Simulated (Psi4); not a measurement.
# UHF/6-31G(d) (density fitting with def2-universal-jkfit, spherical functions, sweep point 3) run of CuF2 (SMILES [F][Cu][F])

Aim: the vertical electron affinity of CuF2 at UHF/6-31G* (density fitting with def2-universal-jkfit, spherical functions, sweep point 3), from 2 runs. 

Program for the calculation: Psi4 1.11.

2 further runs of the same task are left out: 2 set aside as unsound or not needed.

### 1 The system as given

CuF2: 3 atoms, total charge 0, spin state doublet. SMILES: `[F][Cu][F]`. Geometry: a GFN2-xTB relaxation, a rough one for these elements and not checked as a minimum.

Bond lengths: Cu1–F2 1.701 Å, Cu1–F3 1.700 Å. Angles: F2–Cu1–F3 180.0°.

### 2 The energy at UHF/6-31G(d) (density fitting with def2-universal-jkfit, spherical functions, sweep point 3)

Input file job.py:

```python
import psi4

psi4.set_memory('1600 MB')
psi4.set_num_threads(1)
psi4.set_output_file('run.log', False)

m = psi4.geometry("""
0 2
Cu     0.00032125     0.00018897    -0.00039684
F     -0.03129386    -0.03858821     3.21278008
F      0.03097261     0.03839923    -3.21238323
units au
symmetry c1
""")

psi4.set_options({
    'basis': '6-31G*',
    'reference': 'uhf',
    'puream': True,
    'scf_type': 'df',
    'df_basis_scf': 'def2-universal-jkfit',
    'maxiter': 150,
})

e_tot = psi4.energy('scf')
print(f'total energy {e_tot:.8f} hartree = {e_tot * 27.211386:.5f} eV')
```

Command:

```console
$ python job.py
```

run.log:

```text
[...]
  Running in c1 symmetry.
[...]
  Nuclear repulsion =  175.072041537399684
[...]
  Multiplicity = 2
[...]
  Nalpha       = 24
  Nbeta        = 23
[...]
    Number of basis functions: 62
[...]
   @DF-UHF iter   1: -1835.29161802586964   -1.48796e+00   4.65130e-02 DIIS/ADIIS
[...]
   @DF-UHF iter  14: -1837.59250235754348   -1.23448e-08   7.35214e-07 DIIS
[...]
   @S^2 Observed:                7.517164839E-01
[...]
    Orbital Energies [Eh]
    ---------------------
    Alpha Occupied:
       1A   -329.065105     2A    -41.157947     3A    -35.971855
       4A    -35.966446     5A    -35.927599     6A    -26.217628
       7A    -26.217505     8A     -5.356369     9A     -3.698117
      10A     -3.695328    11A     -3.610309    12A     -1.499857
      13A     -1.487055    14A     -0.874881    15A     -0.820145
      16A     -0.791980    17A     -0.780370    18A     -0.769890
      19A     -0.589838    20A     -0.588810    21A     -0.585310
      22A     -0.565118    23A     -0.562766    24A     -0.553454
    Alpha Virtual:
      25A      0.058114    26A      0.081557    27A      0.084738
[...]
  @DF-UHF Final Energy: -1837.59250235754348
   => Energetics <=
    Nuclear Repulsion Energy =            175.0720415373996843
    One-Electron Energy =               -2912.3365213587585458
    Two-Electron Energy =                 899.6719774638152103
    Total Energy =                      -1837.5925023575434807
  UHF NO Occupations:
  HONO-2 :   22  A 1.9998362
  HONO-1 :   23  A 1.9996262
[...]
 Multipole Moments:
 ------------------------------------------------------------------------------------
     Multipole            Electronic (a.u.)      Nuclear  (a.u.)        Total (a.u.)
 ------------------------------------------------------------------------------------
 L = 1.  Multiply by 2.5417464519 to convert [e a0] to [Debye]
 Dipole X            :         -0.0008708            0.0001707           -0.0007000
 Dipole Y            :         -0.0012495            0.0001818           -0.0010677
 Dipole Z            :         -0.0000160            0.0000000           -0.0000160
 Magnitude           :                                                    0.0012768
[...]
```

The script printed:

```text
total energy -1837.59250236 hartree = -50003.43889 eV
```

Wall time 2.6 s (1 thread of Intel Xeon Platinum 8259CL at 2.50GHz (Skylake/Cascade Lake), shared host); peak memory 0.22 GiB.

### 3 The singlet anion

Input file run.py:

```python
import psi4

psi4.set_memory('1600 MB')
psi4.set_num_threads(1)
psi4.set_output_file('output.dat', False)

m = psi4.geometry("""
-1 1
Cu     0.00032125     0.00018897    -0.00039684
F     -0.03129386    -0.03858821     3.21278008
F      0.03097261     0.03839923    -3.21238323
units au
symmetry c1
""")

options = {'basis': '6-31G*', 'puream': True, 'scf_type': 'df', 'df_basis_scf': 'def2-universal-jkfit'}
psi4.set_options(options)

e_tot, wfn = psi4.energy("hf", return_wfn=True)
print(f'total energy {e_tot:.8f} hartree = {e_tot * 27.211386:.5f} eV')
```

Command:

```console
$ python run.py
```

output.dat:

```text
[...]
  Running in c1 symmetry.
[...]
  Nuclear repulsion =  175.072041537399684
[...]
  Multiplicity = 1
[...]
  Nalpha       = 24
  Nbeta        = 24
[...]
    Number of basis functions: 62
[...]
   @DF-RHF iter   1: -1835.51973322638651   -1.71608e+00   4.62201e-02 ADIIS/DIIS
[...]
   @DF-RHF iter  11: -1837.57163880234316   -1.21473e-07   9.85380e-07 DIIS
[...]
    Orbital Energies [Eh]
    ---------------------
    Doubly Occupied:
       1A   -328.572410     2A    -40.640846     3A    -35.442921
       4A    -35.437116     5A    -35.437116     6A    -25.940336
       7A    -25.940249     8A     -4.817826     9A     -3.133233
      10A     -3.119974    11A     -3.119974    12A     -1.217247
      13A     -1.207868    14A     -0.372474    15A     -0.363264
      16A     -0.363264    17A     -0.313956    18A     -0.312702
      19A     -0.312702    20A     -0.268659    21A     -0.268659
      22A     -0.228970    23A     -0.228970    24A     -0.087228
[...]
  @DF-RHF Final Energy: -1837.57163880234316
   => Energetics <=
    Nuclear Repulsion Energy =            175.0720415373996843
    One-Electron Energy =               -2930.9912148130147216
    Two-Electron Energy =                 918.3475344732717076
    Total Energy =                      -1837.5716388023431591
[...]
 Multipole Moments:
 ------------------------------------------------------------------------------------
     Multipole            Electronic (a.u.)      Nuclear  (a.u.)        Total (a.u.)
 ------------------------------------------------------------------------------------
 L = 1.  Multiply by 2.5417464519 to convert [e a0] to [Debye]
 Dipole X            :         -0.0003911            0.0001707           -0.0002203
 Dipole Y            :         -0.0011537            0.0001818           -0.0009719
 Dipole Z            :          0.0000000            0.0000000            0.0000000
 Magnitude           :                                                    0.0009966
[...]
```

The script printed:

```text
total energy -1837.57163880 hartree = -50002.87117 eV
```

Wall time 2.5 s (1 thread of Intel Xeon Platinum 8259CL at 2.50GHz (Skylake/Cascade Lake), shared host); peak memory 0.22 GiB.

### 4 Summary of results

Level: UHF/6-31G* (density fitting with def2-universal-jkfit, spherical functions, sweep point 3).

| quantity | value |
| --- | --- |
| doublet CuF2: total energy | -1837.59250 Eh |
| doublet CuF2: dipole moment | 0.00 D |
| doublet CuF2: HOMO energy (highest over α and β) | -14.87 eV |
| doublet CuF2: LUMO energy (lowest over α and β) | 1.58 eV |
| doublet CuF2: ⟨S²⟩ | 0.752 |
| singlet anion: total energy | -1837.57164 Eh |
| singlet anion: HOMO energy | -2.37 eV |
| singlet anion: LUMO energy | 7.58 eV |
| singlet anion: HOMO–LUMO gap (to an unbound level, set by the basis) | 9.96 eV |
| vertical electron affinity (to the singlet anion) | -0.568 eV |

**Reading.** The anion lies 0.57 eV (13.1 kcal/mol) above the neutral: the electron isn't bound at this level, and such a value depends on the basis. Without diffuse functions anions come out too high. Hartree–Fock misses the correlation that binds many anions.
